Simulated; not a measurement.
# Sn2Bi2S: what a guessed cell relaxes into

Where does this trial cell of Sn2Bi2S go when cell and atoms are let free?

Program: an electronic-structure code. Level of theory: DFT PBE, scalar-relativistic, plane waves, PAW. These are calculated values, not measurements.

1 further run of the same task is left out (set aside as unsound or not needed).

## (1) The system as given

Symmetry: P6/mmm, No. 191, hexagonal system. The conventional cell has a = 5.468 Å, b = 5.468 Å, c = 6.037 Å, α = 90.00°, β = 90.00°, γ = 120.00°. Sn (site symmetry -6m2) is surrounded by 3 Sn at 3.16 Å and 6 Bi at 3.30 Å. Bi (site symmetry 6mm) is surrounded by 1 Bi at 1.95 Å and 1 S at 2.05 Å. S (site symmetry 6/mmm) is surrounded by 2 Bi at 2.05 Å.

Coordinates:

```cif
data_structure
_symmetry_space_group_name_H-M 'P 1'
_symmetry_Int_Tables_number 1
_cell_length_a 5.4679
_cell_length_b 5.4679
_cell_length_c 6.0369
_cell_angle_alpha 90.000
_cell_angle_beta 90.000
_cell_angle_gamma 120.000
_cell_volume 156.31
loop_
_atom_site_label
_atom_site_type_symbol
_atom_site_fract_x
_atom_site_fract_y
_atom_site_fract_z
_atom_site_occupancy
Sn1 Sn 0.33333 0.66667 0.50000 1
Sn2 Sn 0.66667 0.33333 0.50000 1
Bi1 Bi 0.00000 0.00000 0.66112 1
Bi2 Bi 0.00000 0.00000 0.33888 1
S1 S 0.00000 0.00000 0.00000 1
```

A structure generator made this guess: random cell by space group and Wyckoff sites (P6/mmm, No. 191). Its size is a rough estimate.

## (2) Probe: one point on a coarse mesh

The input, input.yaml:

```yaml
crystal:
  lattice:
    - [5.4679021, 0.0, 0.0]
    - [-2.73395105, 4.73534213, 0.0]
    - [0.0, 0.0, 6.03688517]
  atoms:
    - { symbol: Sn, position: [0.33333333, 0.66666667, 0.5] }
    - { symbol: Sn, position: [0.66666667, 0.33333333, 0.5] }
    - { symbol: Bi, position: [0.0, 0.0, 0.66112499] }
    - { symbol: Bi, position: [0.0, 0.0, 0.33887501] }
    - { symbol: S, position: [0.0, 0.0, 0.0] }
basis:
  ecutwfc: 420
kpoints:
  mp_grid: { grid: [6, 6, 4] }
hamiltonian:
  xc: pbe
scf:
  occupations: { method: gaussian, width: 0.1 }
  lower_state_search: "off"
output:
  forces: true
  stress: true
  eigenvalues: true
```

The run is started by

```bash
dft run input.yaml --threads 1 --pin off --max-ram 2560MiB --backend cpu --events-out ev --progress --plain --runs-dir out
```

The program printed (excerpt; [...] marks lines left out):

```text
[...]
SCF converged after 7 iterations
Free energy (F): -37723.137382 eV
[...]
E sigma→0 (E₀):  -37723.131650 eV
Entropy (-TS):   -0.011463 eV (-2.293 meV/atom)
Fermi energy:    8.904121 eV
[...]
--- Forces (eV/Å), atoms counted from 1 ---
  atom   1  Sn     0.00000000    -0.00000000     0.00000000
  atom   2  Sn    -0.00000000     0.00000000     0.00000000
  atom   3  Bi     0.00000000    -0.00000000    33.36231278
  atom   4  Bi     0.00000000    -0.00000000   -33.36231278
  atom   5  S      0.00000000    -0.00000000     0.00000000
[...]
--- Stress (GPa, compression-positive) ---
        6.551487      -0.000000       0.000000
        0.000000       6.551487       0.000000
        0.000000       0.000000     147.391751
  P = ⅓ Tr σ = 53.4982 GPa (534.982 kbar)
--- Band table (eV; the first three rows and the last of 21) ---
[...]
```

Wall time 18 s (1 thread of Intel Xeon at 2.50GHz (Skylake/Cascade Lake), shared host); peak memory 0.48 GiB.

Read-out: pressure 53.5 GPa, largest force 33.36 eV/Å, gap on this mesh none (metal). A guess like this is first relaxed loosely on the coarse mesh.

[end of part 1 of 3]
